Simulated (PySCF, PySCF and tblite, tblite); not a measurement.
# 2-mercaptoethyl acetate (C₄H₈O₂S): a path driven as rotation about a bond, and NMR exchange, part 2 of 2

PySCF and tblite. Atoms count from 0.

## 8. Shieldings, saddle of leg 1: PBE0/pcSseg-1

Job settings and geometry (Å):

```
{"job": {"kind": "nmr", "xc": "PBE0", "basis": "pcSseg-1", "pop": false}, "charge": 0, "multiplicity": 1}
C      2.245356    -0.420218    -0.600703
C      1.433698     0.137961     0.533949
O      1.663554     1.163862     1.099942
O      0.414177    -0.693512     0.948634
C     -0.810018    -0.626709     0.243882
C     -1.563741     0.663889     0.551235
S     -3.191814     0.678897    -0.261808
H      2.769758    -1.302825    -0.237479
H      2.965616     0.316594    -0.942921
H      1.602952    -0.730621    -1.421560
H     -0.643039    -0.718343    -0.839731
H     -1.387695    -1.489666     0.583961
H     -1.763025     0.736493     1.619659
H     -0.999834     1.542063     0.235661
H     -2.735945     0.742136    -1.512721
```

Output:

```text
coarse grid: 13104 points
cycle   1  E = -705.1091097246  dE =  9.606e-01  |g| = 9.122e-01  |ddm| = 3.377e+00
cycle   2  E = -704.7609260804  dE =  3.482e-01  |g| = 1.655e+00  |ddm| = 1.707e+00
cycle   3  E = -705.2580830596  dE = -4.972e-01  |g| = 2.388e-01  |ddm| = 1.205e+00
cycle   4  E = -705.2682229978  dE = -1.014e-02  |g| = 8.745e-02  |ddm| = 2.233e-01
cycle   5  E = -705.2694053539  dE = -1.182e-03  |g| = 2.395e-02  |ddm| = 6.497e-02
cycle   6  E = -705.2695265145  dE = -1.212e-04  |g| = 4.760e-03  |ddm| = 2.015e-02
cycle   7  E = -705.2695308670  dE = -4.353e-06  |g| = 1.280e-03  |ddm| = 4.020e-03
final grid: 121976 points
cycle   8  E = -705.3355226397  dE = -2.317e-05  |g| = 1.469e-02  |ddm| = 2.637e-02
cycle   9  E = -705.3354547638  dE =  6.788e-05  |g| = 2.403e-02  |ddm| = 2.416e-02
cycle  10  E = -705.3355624683  dE = -1.077e-04  |g| = 2.964e-03  |ddm| = 1.543e-02
cycle  11  E = -705.3355640429  dE = -1.575e-06  |g| = 4.482e-04  |ddm| = 2.007e-03
cycle  12  E = -705.3355640768  dE = -3.388e-08  |g| = 1.473e-04  |ddm| = 4.539e-04
cycle  13  E = -705.3355640811  dE = -4.276e-09  |g| = 3.465e-05  |ddm| = 1.476e-04
cycle  14  E = -705.3355640813  dE = -2.735e-10  |g| = 1.050e-05  |ddm| = 4.282e-05
converged SCF energy = -705.3355640813

GIAO shielding tensors (ppm)
atom      isotropic    diamagn.    paramagn.     s11        s22        s33       span
  0 C      165.176     250.995     -85.819    142.272    161.393    191.863     49.591
  1 C        4.420     249.678    -245.258   -106.666     52.930     66.997    173.663
  2 O     -220.966     401.444    -622.411   -570.796   -344.791    252.688    823.484
  3 O      143.153     403.756    -260.604     33.398    165.299    230.761    197.363
  4 C      112.341     246.748    -134.408     73.969    101.276    161.777     87.808
  5 C      156.934     250.790     -93.856    136.544    160.840    173.419     36.875
  6 S      630.785    1054.111    -423.326    511.773    540.652    839.931    328.159
  7 H       29.507      27.836       1.671     25.990     27.783     34.747      8.757
  8 H       29.838      28.575       1.263     25.920     27.976     35.619      9.698
  9 H       29.439      31.299      -1.860     25.210     30.429     32.677      7.468
 10 H       28.222      33.192      -4.970     23.272     29.567     31.826      8.554
 11 H       27.421      30.577      -3.156     22.984     28.905     30.375      7.391
 12 H       29.206      30.415      -1.209     23.802     28.605     35.212     11.410
 13 H       28.827      32.379      -3.552     22.303     29.281     34.897     12.594
 14 H       30.615      29.644       0.972     22.883     28.879     40.084     17.202
```

Run time: 19 s. Hardware: 1 thread of Arm Neoverse V2, shared host; peak memory 0.77 GiB.

Key values: HOMO -7.12 eV, LUMO -0.46 eV; dipole 3.27 D.

Orbitals, density, ELF and potential are computed afterwards from the orbital file.

Frontier orbitals at PBE0/pcSseg-1, with the share of their density that lies nearest to each atom:

| orbital | energy (eV) | lies on |
| --- | --- | --- |
| HOMO | -7.12 | S6 74 %; H14 9 % |
| LUMO | -0.46 | C1 45 %; O2 29 %; H7 6 % |

ELF in a plane through or near 5 of the atoms.

Values, 10 rows by 14 columns:
```
0.00 0.00 0.00 0.00 0.00 0.00 0.00 0.00 0.00 0.00 0.00 0.00 0.00 0.00
0.00 0.00 0.00 0.00 0.01 0.06 0.03 0.00 0.00 0.00 0.00 0.00 0.00 0.00
0.00 0.00 0.00 0.01 0.43 0.82 0.80 0.11 0.02 0.29 0.06 0.00 0.00 0.00
0.00 0.00 0.00 0.01 0.42 0.62 0.59 0.03 0.22 0.82 0.29 0.04 0.04 0.00
0.00 0.00 0.02 0.14 0.42 0.18 0.47 0.03 0.56 0.14 0.44 0.71 0.57 0.04
0.00 0.00 0.06 0.63 0.83 0.64 0.05 0.35 0.50 0.58 0.17 0.15 0.84 0.14
0.00 0.00 0.04 0.24 0.91 0.99 0.03 0.99 0.80 0.09 0.76 0.79 0.55 0.04
0.00 0.00 0.00 0.03 0.90 0.96 0.01 0.87 0.37 0.04 0.27 0.22 0.07 0.00
0.00 0.00 0.00 0.00 0.00 0.00 0.00 0.00 0.00 0.00 0.00 0.00 0.00 0.00
0.00 0.00 0.00 0.00 0.00 0.00 0.00 0.00 0.00 0.00 0.00 0.00 0.00 0.00
```
The map spans 11.7 Å across and 8.8 Å up, centred on the molecule. Atoms in the plane (x, y in Å): C0 (-2.3, -0.4), C1 (-1.3, 0.8), C5 (1.7, 0.6), S6 (3.2, -0.4), H9 (-1.8, -1.3).

On the surface of density 0.002 e/bohr³ the electrostatic potential runs from -1.52 V near O2 to 1.46 V near H14.

## 9. Shieldings, end: PBE0/pcSseg-1

Job settings and geometry (Å):

```
{"job": {"kind": "nmr", "xc": "PBE0", "basis": "pcSseg-1", "pop": false}, "charge": 0, "multiplicity": 1}
C      2.121469    -0.687443    -0.525394
C      1.799925     0.373879     0.497576
O      2.631595     0.976020     1.115070
O      0.501570     0.655154     0.725545
C     -0.550104     0.004186     0.038352
C     -1.854825     0.524820     0.625576
S     -3.292639    -0.267482    -0.162447
H      1.704744    -1.645781    -0.221237
H      3.201125    -0.774702    -0.602082
H      1.710076    -0.421589    -1.497114
H     -0.504037     0.229862    -1.035735
H     -0.495955    -1.083074     0.171170
H     -1.917597     0.273369     1.683165
H     -1.930775     1.604727     0.511471
H     -3.154032     0.315509    -1.352254
```

Output:

```text
coarse grid: 13104 points
cycle   1  E = -705.1189476180  dE =  9.853e-01  |g| = 9.084e-01  |ddm| = 3.372e+00
cycle   2  E = -704.7345954424  dE =  3.844e-01  |g| = 1.697e+00  |ddm| = 1.859e+00
cycle   3  E = -705.2649583011  dE = -5.304e-01  |g| = 2.653e-01  |ddm| = 1.367e+00
cycle   4  E = -705.2773022452  dE = -1.234e-02  |g| = 9.431e-02  |ddm| = 2.322e-01
cycle   5  E = -705.2786675383  dE = -1.365e-03  |g| = 2.635e-02  |ddm| = 6.862e-02
cycle   6  E = -705.2788195609  dE = -1.520e-04  |g| = 4.813e-03  |ddm| = 2.264e-02
cycle   7  E = -705.2788239617  dE = -4.401e-06  |g| = 1.259e-03  |ddm| = 3.755e-03
final grid: 121976 points
cycle   8  E = -705.3443138654  dE = -3.831e-05  |g| = 1.468e-02  |ddm| = 3.356e-02
cycle   9  E = -705.3442525250  dE =  6.134e-05  |g| = 2.328e-02  |ddm| = 2.367e-02
cycle  10  E = -705.3443538244  dE = -1.013e-04  |g| = 2.975e-03  |ddm| = 1.529e-02
cycle  11  E = -705.3443554183  dE = -1.594e-06  |g| = 4.955e-04  |ddm| = 2.025e-03
cycle  12  E = -705.3443554569  dE = -3.867e-08  |g| = 1.795e-04  |ddm| = 4.648e-04
cycle  13  E = -705.3443554631  dE = -6.149e-09  |g| = 4.622e-05  |ddm| = 1.783e-04
cycle  14  E = -705.3443554636  dE = -4.970e-10  |g| = 1.364e-05  |ddm| = 5.620e-05
converged SCF energy = -705.3443554636

GIAO shielding tensors (ppm)
atom      isotropic    diamagn.    paramagn.     s11        s22        s33       span
  0 C      166.350     253.458     -87.109    149.709    160.925    188.416     38.707
  1 C       15.104     245.516    -230.411    -85.502     61.367     69.447    154.949
  2 O     -142.930     397.224    -540.154   -459.005   -223.607    253.821    712.826
  3 O      114.819     402.483    -287.665    -84.611    177.895    251.173    335.784
  4 C      113.204     248.769    -135.565     79.354    101.376    158.882     79.527
  5 C      157.153     246.867     -89.713    136.123    161.238    174.100     37.977
  6 S      627.290    1053.854    -426.563    506.988    533.825    841.058    334.070
  7 H       29.564      30.993      -1.429     25.458     29.738     33.495      8.036
  8 H       29.567      27.561       2.005     25.336     27.821     35.543     10.207
  9 H       29.664      31.371      -1.708     25.474     29.971     33.545      8.071
 10 H       28.134      33.753      -5.620     23.515     29.550     31.336      7.821
 11 H       27.754      32.916      -5.162     23.442     29.075     30.746      7.304
 12 H       29.173      29.407      -0.234     23.599     28.574     35.345     11.746
 13 H       28.606      29.793      -1.187     22.408     28.598     34.813     12.404
 14 H       30.341      29.365       0.976     22.938     28.244     39.840     16.902
```

Wall time 14 s (1 thread of Arm Neoverse V2, shared host); peak memory 0.77 GiB.

Key values: HOMO -7.32 eV, LUMO 0.21 eV; dipole 3.55 D.

## 10. Barriers, rates and exchange

Job settings and geometry (Å):

```
{"job": {"smiles": "CC(=O)OCCS", "charge": 0, "mult": 1, "motion": "rotation", "what": "ester", "atoms": [1, 3], "drives": [{"terms": [["t", [0, 1, 3, 4], 0.5], ["t", [2, 1, 3, 4], 0.5]], "by": 180, "n": 12}], "study": "path", "level": {"kind": "nmr", "xc": "PBE0", "basis": "pcSseg-1"}, "fields": [200, 270, 360], "first": 5, "seed": 660, "kind": "path"}, "charge": 0, "multiplicity": 1}
C      2.640142    -0.499126    -0.092608
C      1.264215     0.008614    -0.422603
O      1.013405     1.054776    -0.957714
O      0.325961    -0.868395    -0.031735
C     -1.030110    -0.507296    -0.269932
C     -1.534266     0.466457     0.787832
S     -3.303548     0.824797     0.554192
H      2.833387    -0.320938     0.963538
H      3.378275     0.034155    -0.683462
H      2.696478    -1.567894    -0.275934
H     -1.112672    -0.054433    -1.264997
H     -1.596654    -1.439977    -0.236646
H     -1.448528     0.028144     1.781973
H     -0.978544     1.403107     0.751255
H     -3.167231     1.485895    -0.592829
```

Output:

```text
stationary points (kcal/mol above the start)
  n  kind          group   xTB      DFT    lowest mode
  0  minimum      C1       0.00     0.00      18.0
  1  saddle       C1      14.17    13.58     -92.4
  2  minimum      C1       7.77     8.25      53.8

GFN2-xTB energies: T/K, barrier G, reaction G (kcal/mol), k forward, k back (1/s)
 150.00    13.70     7.85   3.42e-08   9.49e+03
 200.00    13.81     7.90    0.00342   1.46e+06
 250.00    13.92     7.93       3.52   3.01e+07
 298.15    14.04     7.95        318   2.13e+08
 350.00    14.17     7.96   1.03e+04    9.6e+08
 400.00    14.31     7.96   1.26e+05   2.84e+09
 500.00    14.60     7.95   4.32e+06   1.29e+10

PBE0/pcSseg-1 + D3(BJ) energies: T/K, barrier G, reaction G (kcal/mol), k forward, k back (1/s)
 150.00    13.11     8.34   2.49e-07   3.49e+05
 200.00    13.21     8.38     0.0152   2.18e+07
 250.00    13.33     8.41       11.6   2.61e+08
 298.15    13.45     8.43        863    1.3e+09
 350.00    13.58     8.44   2.41e+04    4.5e+09
 400.00    13.72     8.45   2.66e+05    1.1e+10
 500.00    14.01     8.44   7.84e+06   3.81e+10
```

Barriers by level (kcal/mol; entropies in cal/(mol K)). Zero-point and thermal terms come from xTB in every row. ΔG‡ leaves symmetry out; the rate counts one path; effective ΔG‡, where given, is the barrier that would give that rate by Eyring's equation alone:

| level | ΔE‡ | with zero-point | ΔH‡ | ΔS‡ | ΔG‡ (298 K) | ΔE of reaction | k at 298 K (1/s) | effective ΔG‡ |
| --- | --- | --- | --- | --- | --- | --- | --- | --- |
| GFN2-xTB | 14.17 | 13.49 | 13.09 | -3.2 | 14.04 | 7.77 | 3.2e+02 | 14.04 |
| PBE0/pcSseg-1 + D3(BJ) | 13.58 | 12.90 | 12.50 | -3.2 | 13.45 | 8.25 | 8.6e+02 | 13.45 |

Sites that the driver pairs across this motion, and where their lines would merge (no couplings; faster rotations or exchange between molecules can average them sooner):

| nucleus | sites: shielding (ppm) | proton frequency (MHz) | spread (Hz) | coalescence (K) | lines at 298 K |
| --- | --- | --- | --- | --- | --- |
| $^{17}$O | O2: -108.1; O2 (end): -142.9 | 360 | 1701 | not given | – |
| $^{13}$C | C1: 10.0; C1 (end): 15.1 | 360 | 459 | not given | – |
| $^{13}$C | C4: 117.5; C4 (end): 113.2 | 360 | 387 | not given | – |
| $^{1}$H | H10: 27.34; H10 (end): 28.13 | 360 | 284 | not given | – |
| $^{13}$C | C0: 163.9; C0 (end): 166.3 | 360 | 220 | not given | – |
| $^{13}$C | C5: 159.4; C5 (end): 157.2 | 360 | 207 | not given | – |
| $^{1}$H | H12: 29.72; H12 (end): 29.17 | 360 | 198 | not given | – |
| $^{17}$O | O3: 112.7; O3 (end): 114.8 | 360 | 102 | not given | – |

A dash: the driver gave no coalescence for this row (it judged the minor form too scarce).

Rows that set an atom against itself at the end compare its shielding in the two forms.

Lines of quadrupolar nuclei are broad, so their coalescence could hardly be seen.

## 11. Outcome

The summary covers parts 1 to 2.

```
                        quantity                               value
barrier (PBE0/pcSseg-1 + D3(BJ))  ΔE‡ 13.6, ΔG‡(298 K) 13.4 kcal/mol
              barrier (GFN2-xTB)                   ΔE‡ 14.2 kcal/mol
                   rate at 298 K                         8.6e+02 s⁻¹
                 end of the path         8.2 kcal/mol from the start
```

The barrier is 13.6 kcal/mol at the DFT level (xTB: 14.2); with thermal terms and the count of paths the DFT value gives a rate of 8.6e+02 s⁻¹ at 298 K. An error of 1.4 kcal/mol changes that rate tenfold. It was not proven that each saddle links the two ends.
